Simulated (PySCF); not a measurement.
**C3H9NSi: NMR shifts at several levels of theory**

How much do the NMR shifts of C3H9NSi (`[SiH3]NC1CC1`) depend on the level of theory, and what does each level cost?

Programs: PySCF 2.14.0, with density-fitted response routines of our own. Each step states its level of theory. These are calculated values for one molecule in the gas phase, unless marked as measured. Atoms count from 0, in the outputs and in this text.

## Step 1: Starting geometry

14 atoms, charge 0, multiplicity 1; geometry from: GFN2-xTB. The atoms were then displaced at random by about 0.01 Å, so the start is not that level's minimum.

Bonds of the start (Å): Si0–N1 1.72, N1–C2 1.44, C2–C3 1.47, C3–C4 1.49, C4–C2 1.48, Si0–H5 1.43, Si0–H6 1.47, Si0–H7 1.50, N1–H8 1.01, C2–H9 1.10, C3–H10 1.12, C3–H11 1.06, C4–H12 1.07, C4–H13 1.10.

## Step 2: Geometry optimisation at PBE0-D3(BJ)/def2-SVP

Job settings and geometry (Å):

```
{"job": {"xc": "PBE0", "basis": "def2-SVP", "d3": "d3bj", "grid": 1, "shake": 0.01, "kind": "geom"}, "charge": 0, "multiplicity": 1}
Si     1.898250     0.450960    -0.073560
N      0.828110    -0.176990     1.121840
C     -0.608850    -0.163620     1.103920
C     -1.341390    -0.918390     0.072130
C     -1.355640     0.573400     0.055440
H      3.208110     0.135120     0.403220
H      1.702500    -0.077550    -1.431070
H      1.673290     1.928740    -0.134290
H      1.182580    -0.943710     1.684550
H     -1.008380    -0.154200     2.127210
H     -2.287480    -1.430950     0.385100
H     -0.811430    -1.430190    -0.687910
H     -0.826860     1.078370    -0.728540
H     -2.259970     1.113950     0.374230
```

On the command line:

```
$ OMP_NUM_THREADS=1 python probes_run.py task.json out
```

This one command runs all jobs of the session in turn.

Log:

```text
step   0  E = -463.40700384  max force = 0.049018
step   1  E = -463.41331970  max force = 0.006777
step   2  E = -463.41375325  max force = 0.002149
step   3  E = -463.41387030  max force = 0.006075
step   4  E = -463.41410833  max force = 0.003694
step   5  E = -463.41445516  max force = 0.003003
step   6  E = -463.41481076  max force = 0.002937
step   7  E = -463.41512536  max force = 0.003420
step   8  E = -463.41528343  max force = 0.003422
step   9  E = -463.41541560  max force = 0.001549
step  10  E = -463.41547442  max force = 0.001362
step  11  E = -463.41567976  max force = 0.002130
step  12  E = -463.41579231  max force = 0.002151
step  13  E = -463.41603416  max force = 0.002132
step  14  E = -463.41607696  max force = 0.001394
step  15  E = -463.41612764  max force = 0.000555
step  16  E = -463.41614015  max force = 0.000375
optimisation converged
```

Wall time 91 s (1 thread of Arm Neoverse V1, shared host); peak memory 0.5 GiB.

Step by step:

```tsv
step	energy from step 0 (eV)	largest force component (eV/Å)
0	0.0000	2.5206
1	-0.1719	0.3485
2	-0.1837	0.1105
3	-0.1868	0.3124
4	-0.1933	0.1900
5	-0.2028	0.1544
6	-0.2124	0.1510
7	-0.2210	0.1759
8	-0.2253	0.1760
9	-0.2289	0.0797
10	-0.2305	0.0700
11	-0.2361	0.1095
12	-0.2391	0.1106
13	-0.2457	0.1096
14	-0.2469	0.0717
15	-0.2483	0.0285
16	-0.2486	0.0193
```

Close pairs (by a distance rule), those that changed most:

```tsv
bond	before (Å)	after (Å)	change (Å)
Si0–H5	1.429	1.494	+0.064
C3–H11	1.059	1.093	+0.034
C3–H10	1.121	1.093	-0.027
C2–C3	1.473	1.501	+0.027
Si0–H6	1.470	1.494	+0.025
C4–H12	1.072	1.093	+0.021
C2–C4	1.483	1.502	+0.019
Si0–N1	1.723	1.737	+0.014
```

The end geometry stands in the next job.

```tsv
at the end point	value
point group (found at 0.08 Å tolerance)	C1
rotational constants (GHz, main isotopes)	10.910, 2.132, 1.957
dipole moment (D)	1.09
```

## Step 3: Shielding tensors: PBE0/6-31G*

Job settings and geometry (Å):

```
{"job": {"kind": "nmr", "xc": "PBE0", "basis": "6-31G*", "pop": true}, "charge": 0, "multiplicity": 1}
Si     1.969199     0.789138     0.077345
N      0.818273    -0.400923     0.601805
C     -0.555715    -0.100511     0.840602
C     -1.602730    -1.053252     0.342600
C     -1.417247     0.273651    -0.331431
H      3.286228     0.091647    -0.022631
H      1.574208     1.334759    -1.256700
H      2.125736     1.964015     1.000320
H      1.169037    -1.172250     1.160441
H     -0.796771     0.416667     1.782374
H     -2.493545    -1.216659     0.954693
H     -1.239162    -1.935601    -0.190123
H     -0.940440     0.272807    -1.314824
H     -2.174129     1.049080    -0.189751
```

Level: GIAO PBE0/6-31G* NMR shielding, non-relativistic, gas phase.

Log:

```text
coarse grid: 11528 points
cycle   1  E = -463.6059921844  dE =  4.612e-01  |g| = 3.999e-01  |ddm| = 3.244e+00
cycle   2  E = -463.5864083703  dE =  1.958e-02  |g| = 4.987e-01  |ddm| = 8.684e-01
cycle   3  E = -463.6459622768  dE = -5.955e-02  |g| = 4.981e-02  |ddm| = 5.128e-01
cycle   4  E = -463.6463728809  dE = -4.106e-04  |g| = 2.724e-02  |ddm| = 6.923e-02
cycle   5  E = -463.6465513721  dE = -1.785e-04  |g| = 2.534e-03  |ddm| = 2.605e-02
cycle   6  E = -463.6465528911  dE = -1.519e-06  |g| = 4.649e-04  |ddm| = 3.269e-03
final grid: 104896 points
cycle   7  E = -463.5953362111  dE = -1.971e-05  |g| = 7.178e-03  |ddm| = 1.835e-02
cycle   8  E = -463.5953290416  dE =  7.170e-06  |g| = 9.117e-03  |ddm| = 1.592e-02
cycle   9  E = -463.5953496436  dE = -2.060e-05  |g| = 6.981e-04  |ddm| = 8.921e-03
cycle  10  E = -463.5953497514  dE = -1.078e-07  |g| = 1.968e-04  |ddm| = 7.917e-04
cycle  11  E = -463.5953497601  dE = -8.655e-09  |g| = 2.422e-05  |ddm| = 1.841e-04
cycle  12  E = -463.5953497602  dE = -1.467e-10  |g| = 6.199e-06  |ddm| = 4.440e-05
converged SCF energy = -463.5953497602

GIAO shielding tensors (ppm)
atom      isotropic    diamagn.    paramagn.     s11        s22        s33       span
  0 Si     448.494     881.357    -432.863    407.498    433.456    504.528     97.030
  1 N      243.101     317.850     -74.749    213.989    229.139    286.175     72.186
  2 C      168.728     243.037     -74.309    142.365    145.653    218.166     75.800
  3 C      181.623     255.406     -73.783    152.346    179.305    213.217     60.871
  4 C      184.252     252.700     -68.448    154.764    181.655    216.338     61.574
  5 H       27.303      28.903      -1.600     24.032     25.244     32.634      8.603
  6 H       27.137      30.081      -2.944     23.146     26.432     31.831      8.685
  7 H       27.079      28.933      -1.855     23.435     25.144     32.657      9.222
  8 H       32.017      30.174       1.843     22.082     30.650     43.320     21.238
  9 H       29.774      29.390       0.384     22.387     28.699     38.235     15.848
 10 H       31.434      30.165       1.268     26.023     27.325     40.952     14.929
 11 H       31.568      31.059       0.508     26.407     29.118     39.178     12.771
 12 H       31.257      31.634      -0.377     26.764     28.485     38.522     11.758
 13 H       31.473      30.531       0.942     26.245     27.119     41.054     14.809
```

It took 8.5 s on 1 thread of Arm Neoverse V1, shared host; peak memory 0.53 GiB.

The references, computed at this level on geometries of the same kind, shield at (ppm): 1H TMS 31.96, 13C TMS 194.1, 29Si TMS 418.1, 15N NH3 259.4. Their shielding less the atom's gives the shift. The references are single molecules in the gas phase, so shifts against H2O, NH3, PH3, H3PO4 or CFCl3 are not on the usual liquid scales and can be off by tens of ppm. Atoms listed in one row are averaged.

```tsv
atoms	environment	σ (ppm)	δ (ppm)
C2	three-membered-ring carbon	168.7	25.4
C3, C4	three-membered-ring carbon	182.9	11.2
H5, H6, H7	hydrogen on a silicon bonded to N	27.17	4.79
H9	hydrogen on a three-membered-ring carbon	29.77	2.19
H11, H12	hydrogen on a three-membered-ring carbon	31.41	0.55
H10, H13	hydrogen on a three-membered-ring carbon	31.45	0.51
H8	hydrogen on a nitrogen bonded to C, Si	32.02	-0.05
Si0	silicon bonded to N, 3 H	448.5	-30.4
N1	nitrogen bonded to C, Si, H	243.1	16.3
```

The run also stored atomic charges by several schemes (e):

```tsv
atoms	Mulliken	IAO	Hirshfeld	ESP fit
Si0	0.48	0.71	0.31	0.37
N1	-0.74	-0.66	-0.24	-0.59
C2	0.00	-0.03	0.01	0.11
C3, C4	-0.37	-0.29	-0.09	-0.34
```

Mayer bond orders: Si0–N1 1.01, N1–C2 0.99, C2–C3 0.94, C3–C4 0.96, C4–C2 0.94.

Ring of atoms C2, C3, C4: NICS(0) -43.4, NICS(1) -8.7, NICS(1)zz -21.6 ppm (means of both faces).

The two faces differ (NICS(1)zz -18.6 and -24.7 ppm).

In rings of three or four atoms NICS is ruled by the nearby σ bonds, so it says little on aromaticity.

## Step 4: Shielding tensors: PBE0/6-311+G(2d,p)

The job, as its differences from that of step 3:

```diff
@@ -1,2 +1,2 @@
-{"job": {"kind": "nmr", "xc": "PBE0", "basis": "6-31G*", "pop": true}, "charge": 0, "multiplicity": 1}
+{"job": {"kind": "nmr", "xc": "PBE0", "basis": "6-311+G(2d,p)", "pop": true}, "charge": 0, "multiplicity": 1}
 Si     1.969199     0.789138     0.077345
```

With the program's defaults for keys left out, this is: GIAO PBE0/6-311+G(2d,p) NMR shielding, non-relativistic, gas phase.

Log:

```text
coarse grid: 11528 points
cycle   1  E = -463.6454890223  dE =  4.450e-01  |g| = 4.125e-01  |ddm| = 3.001e+00
cycle   2  E = -463.6201637427  dE =  2.533e-02  |g| = 5.324e-01  |ddm| = 1.257e+00
cycle   3  E = -463.6843082479  dE = -6.414e-02  |g| = 6.069e-02  |ddm| = 6.905e-01
cycle   4  E = -463.6848445577  dE = -5.363e-04  |g| = 3.358e-02  |ddm| = 9.379e-02
cycle   5  E = -463.6851024288  dE = -2.579e-04  |g| = 4.817e-03  |ddm| = 3.896e-02
cycle   6  E = -463.6851070623  dE = -4.633e-06  |g| = 5.847e-04  |ddm| = 8.255e-03
final grid: 104896 points
cycle   7  E = -463.6805366046  dE = -4.276e-05  |g| = 6.943e-03  |ddm| = 7.920e-02
cycle   8  E = -463.6805287249  dE =  7.880e-06  |g| = 9.065e-03  |ddm| = 2.327e-02
cycle   9  E = -463.6805483709  dE = -1.965e-05  |g| = 7.455e-04  |ddm| = 1.113e-02
cycle  10  E = -463.6805484716  dE = -1.008e-07  |g| = 3.336e-04  |ddm| = 9.891e-04
cycle  11  E = -463.6805484960  dE = -2.431e-08  |g| = 4.128e-05  |ddm| = 4.140e-04
cycle  12  E = -463.6805484963  dE = -3.726e-10  |g| = 1.025e-05  |ddm| = 1.296e-04
converged SCF energy = -463.6805484963

GIAO shielding tensors (ppm)
atom      isotropic    diamagn.    paramagn.     s11        s22        s33       span
  0 Si     402.669     877.125    -474.457    354.095    385.311    468.600    114.504
  1 N      230.977     317.824     -86.847    205.534    214.925    272.472     66.937
  2 C      160.766     241.554     -80.788    132.379    135.318    214.599     82.220
  3 C      175.265     249.807     -74.541    142.882    173.807    209.106     66.223
  4 C      178.038     245.481     -67.443    146.327    175.670    212.118     65.791
  5 H       26.843      27.708      -0.864     23.657     24.896     31.978      8.321
  6 H       26.724      28.080      -1.355     22.898     26.109     31.165      8.267
  7 H       26.506      27.586      -1.080     23.093     24.384     32.041      8.948
  8 H       31.053      31.887      -0.834     21.657     30.047     41.455     19.799
  9 H       29.221      30.420      -1.199     21.863     27.986     37.814     15.951
 10 H       31.081      31.624      -0.543     25.552     26.829     40.863     15.312
 11 H       31.295      31.965      -0.670     25.996     28.913     38.976     12.980
 12 H       31.032      31.231      -0.199     26.528     28.025     38.542     12.014
 13 H       31.146      31.155      -0.010     25.795     26.730     40.912     15.117
```

Run time: 28 s. Hardware: 1 thread of Arm Neoverse V1, shared host; peak memory 0.92 GiB.

Key values: δ C2 25.7, C3 9.8, Si0 -58.2, N1 30.9, H5 4.82, H9 2.29 ppm (means over like atoms).

## Step 5: Nuclear shieldings: PBE0/def2-SVP

The job, as its differences from that of step 4:

```diff
@@ -1,2 +1,2 @@
-{"job": {"kind": "nmr", "xc": "PBE0", "basis": "6-311+G(2d,p)", "pop": true}, "charge": 0, "multiplicity": 1}
+{"job": {"kind": "nmr", "xc": "PBE0", "basis": "def2-SVP", "pop": true}, "charge": 0, "multiplicity": 1}
 Si     1.969199     0.789138     0.077345
```

Level: GIAO PBE0/def2-SVP NMR shielding, non-relativistic, gas phase.

Log:

```text
coarse grid: 11528 points
cycle   1  E = -463.3147148378  dE =  4.214e-01  |g| = 3.710e-01  |ddm| = 3.624e+00
cycle   2  E = -463.2982511701  dE =  1.646e-02  |g| = 4.636e-01  |ddm| = 8.448e-01
cycle   3  E = -463.3490188486  dE = -5.077e-02  |g| = 4.639e-02  |ddm| = 5.054e-01
cycle   4  E = -463.3493637918  dE = -3.449e-04  |g| = 2.683e-02  |ddm| = 7.563e-02
cycle   5  E = -463.3495390639  dE = -1.753e-04  |g| = 2.712e-03  |ddm| = 2.866e-02
cycle   6  E = -463.3495408093  dE = -1.745e-06  |g| = 4.145e-04  |ddm| = 4.036e-03
final grid: 104896 points
cycle   7  E = -463.4066851486  dE = -1.977e-05  |g| = 6.728e-03  |ddm| = 2.398e-02
cycle   8  E = -463.4066781322  dE =  7.016e-06  |g| = 8.682e-03  |ddm| = 1.554e-02
cycle   9  E = -463.4066968646  dE = -1.873e-05  |g| = 6.396e-04  |ddm| = 9.035e-03
cycle  10  E = -463.4066969554  dE = -9.077e-08  |g| = 1.766e-04  |ddm| = 7.888e-04
cycle  11  E = -463.4066969625  dE = -7.120e-09  |g| = 2.295e-05  |ddm| = 2.039e-04
cycle  12  E = -463.4066969626  dE = -1.401e-10  |g| = 5.573e-06  |ddm| = 4.515e-05
converged SCF energy = -463.4066969626

GIAO shielding tensors (ppm)
atom      isotropic    diamagn.    paramagn.     s11        s22        s33       span
  0 Si     469.764     880.425    -410.661    424.365    457.757    527.169    102.804
  1 N      245.078     314.168     -69.090    215.427    231.203    288.603     73.176
  2 C      169.227     246.699     -77.473    143.034    145.917    218.729     75.694
  3 C      182.062     253.308     -71.246    151.486    181.246    213.454     61.968
  4 C      184.921     250.204     -65.282    153.739    183.977    217.048     63.309
  5 H       26.968      28.821      -1.853     23.785     24.849     32.269      8.484
  6 H       26.822      30.263      -3.441     22.873     26.135     31.457      8.585
  7 H       26.679      28.996      -2.318     23.040     24.704     32.292      9.253
  8 H       31.210      31.274      -0.063     21.097     30.007     42.528     21.431
  9 H       29.424      30.550      -1.125     22.081     28.156     38.036     15.955
 10 H       30.992      29.937       1.055     25.402     26.848     40.725     15.323
 11 H       31.177      31.790      -0.613     25.735     28.850     38.944     13.209
 12 H       30.904      32.379      -1.475     26.272     28.147     38.293     12.021
 13 H       31.082      30.509       0.573     25.669     26.703     40.874     15.206
```

Run time: 12 s. Hardware: 1 thread of Arm Neoverse V1, shared host; peak memory 0.62 GiB.

Key values: δ C2 24.5, C3 10.2, Si0 -62.6, N1 24.8, H5 4.52, H9 1.92 ppm (means over like atoms).

## Step 6: Shielding tensors: PBE0/def2-TZVP

The job, as its differences from that of step 5:

```diff
@@ -1,2 +1,2 @@
-{"job": {"kind": "nmr", "xc": "PBE0", "basis": "def2-SVP", "pop": true}, "charge": 0, "multiplicity": 1}
+{"job": {"kind": "nmr", "xc": "PBE0", "basis": "def2-TZVP", "pop": true}, "charge": 0, "multiplicity": 1}
 Si     1.969199     0.789138     0.077345
```

With the program's defaults for keys left out, this is: GIAO PBE0/def2-TZVP NMR shielding, non-relativistic, gas phase.

Log:

```text
coarse grid: 11528 points
cycle   1  E = -463.6667038353  dE =  4.398e-01  |g| = 4.147e-01  |ddm| = 2.624e+00
cycle   2  E = -463.6407518985  dE =  2.595e-02  |g| = 5.393e-01  |ddm| = 8.055e-01
cycle   3  E = -463.7067514866  dE = -6.600e-02  |g| = 5.637e-02  |ddm| = 5.335e-01
cycle   4  E = -463.7072003707  dE = -4.489e-04  |g| = 3.324e-02  |ddm| = 6.251e-02
cycle   5  E = -463.7074522269  dE = -2.519e-04  |g| = 4.529e-03  |ddm| = 2.678e-02
cycle   6  E = -463.7074564458  dE = -4.219e-06  |g| = 6.410e-04  |ddm| = 4.259e-03
final grid: 104896 points
cycle   7  E = -463.6963774586  dE = -4.592e-05  |g| = 7.541e-03  |ddm| = 4.875e-02
cycle   8  E = -463.6963681486  dE =  9.310e-06  |g| = 9.797e-03  |ddm| = 1.365e-02
cycle   9  E = -463.6963908616  dE = -2.271e-05  |g| = 7.786e-04  |ddm| = 7.945e-03
cycle  10  E = -463.6963909716  dE = -1.099e-07  |g| = 3.459e-04  |ddm| = 9.045e-04
cycle  11  E = -463.6963909979  dE = -2.632e-08  |g| = 4.524e-05  |ddm| = 2.688e-04
cycle  12  E = -463.6963909983  dE = -4.380e-10  |g| = 1.127e-05  |ddm| = 5.260e-05
converged SCF energy = -463.6963909983

GIAO shielding tensors (ppm)
atom      isotropic    diamagn.    paramagn.     s11        s22        s33       span
  0 Si     391.667     878.400    -486.733    341.843    374.499    458.658    116.815
  1 N      232.653     310.272     -77.618    205.135    217.532    275.293     70.157
  2 C      160.474     240.429     -79.955    131.834    134.495    215.093     83.259
  3 C      175.582     247.864     -72.283    143.023    173.688    210.034     67.010
  4 C      178.145     247.702     -69.557    146.069    175.522    212.843     66.774
  5 H       26.790      28.580      -1.790     23.653     24.798     31.920      8.267
  6 H       26.691      29.881      -3.190     22.952     26.000     31.122      8.170
  7 H       26.511      28.799      -2.288     23.186     24.377     31.971      8.785
  8 H       31.035      30.235       0.800     21.669     29.997     41.438     19.769
  9 H       29.223      30.477      -1.254     21.912     27.992     37.766     15.854
 10 H       31.017      30.003       1.015     25.566     26.684     40.801     15.235
 11 H       31.223      30.125       1.098     25.964     28.747     38.959     12.995
 12 H       30.968      31.261      -0.293     26.467     27.920     38.516     12.049
 13 H       31.081      30.807       0.274     25.786     26.593     40.863     15.078
```

It took 29 s on 1 thread of Arm Neoverse V1, shared host; peak memory 0.94 GiB.

Key values: δ C2 26.2, C3 9.8, Si0 -60.1, N1 33.3, H5 4.82, H9 2.26 ppm (means over like atoms).

## Step 7: Shielding tensors: PBE0/cc-pVDZ

The job, as its differences from that of step 6:

```diff
@@ -1,2 +1,2 @@
-{"job": {"kind": "nmr", "xc": "PBE0", "basis": "def2-TZVP", "pop": true}, "charge": 0, "multiplicity": 1}
+{"job": {"kind": "nmr", "xc": "PBE0", "basis": "cc-pVDZ", "pop": true}, "charge": 0, "multiplicity": 1}
 Si     1.969199     0.789138     0.077345
```

Method: GIAO PBE0/cc-pVDZ NMR shielding, non-relativistic, gas phase.

Log:

```text
coarse grid: 11528 points
cycle   1  E = -463.5742737478  dE =  4.995e-01  |g| = 3.838e-01  |ddm| = 6.486e+00
cycle   2  E = -463.5543041368  dE =  1.997e-02  |g| = 4.881e-01  |ddm| = 1.449e+00
cycle   3  E = -463.6108805923  dE = -5.658e-02  |g| = 4.900e-02  |ddm| = 7.672e-01
cycle   4  E = -463.6112878765  dE = -4.073e-04  |g| = 2.730e-02  |ddm| = 1.070e-01
cycle   5  E = -463.6114695275  dE = -1.817e-04  |g| = 2.694e-03  |ddm| = 4.353e-02
cycle   6  E = -463.6114713273  dE = -1.800e-06  |g| = 4.711e-04  |ddm| = 5.498e-03
final grid: 104896 points
cycle   7  E = -463.6235418050  dE = -1.852e-05  |g| = 7.451e-03  |ddm| = 5.154e-02
cycle   8  E = -463.6235328694  dE =  8.936e-06  |g| = 9.661e-03  |ddm| = 2.802e-02
cycle   9  E = -463.6235562800  dE = -2.341e-05  |g| = 7.287e-04  |ddm| = 1.550e-02
cycle  10  E = -463.6235563985  dE = -1.185e-07  |g| = 1.947e-04  |ddm| = 1.310e-03
cycle  11  E = -463.6235564071  dE = -8.631e-09  |g| = 2.773e-05  |ddm| = 3.113e-04
cycle  12  E = -463.6235564073  dE = -2.046e-10  |g| = 7.883e-06  |ddm| = 7.488e-05
converged SCF energy = -463.6235564073

GIAO shielding tensors (ppm)
atom      isotropic    diamagn.    paramagn.     s11        s22        s33       span
  0 Si     472.131     882.366    -410.236    431.302    458.734    526.357     95.055
  1 N      245.091     309.083     -63.992    215.355    227.667    292.252     76.896
  2 C      169.843     246.873     -77.030    142.766    146.512    220.251     77.485
  3 C      183.719     251.617     -67.898    153.620    182.766    214.772     61.152
  4 C      186.708     250.084     -63.375    155.879    185.463    218.783     62.905
  5 H       26.961      29.159      -2.198     23.612     24.901     32.369      8.757
  6 H       26.800      30.480      -3.680     22.761     26.128     31.512      8.750
  7 H       26.641      29.238      -2.597     22.941     24.539     32.444      9.502
  8 H       31.098      31.208      -0.110     21.103     30.069     42.120     21.017
  9 H       29.160      30.682      -1.522     21.774     27.993     37.713     15.939
 10 H       30.882      29.152       1.730     25.317     26.807     40.523     15.206
 11 H       31.075      31.317      -0.242     25.755     28.816     38.653     12.898
 12 H       30.789      32.398      -1.609     26.231     28.091     38.046     11.815
 13 H       30.968      30.197       0.771     25.592     26.671     40.642     15.049
```

Wall time 13 s (1 thread of Arm Neoverse V1, shared host); peak memory 0.67 GiB.

This run: δ C2 26.9, C3 11.5, Si0 -53.5, N1 28.0, H5 4.49, H9 2.13 ppm (means over like atoms).

[end of part 1 of 2]
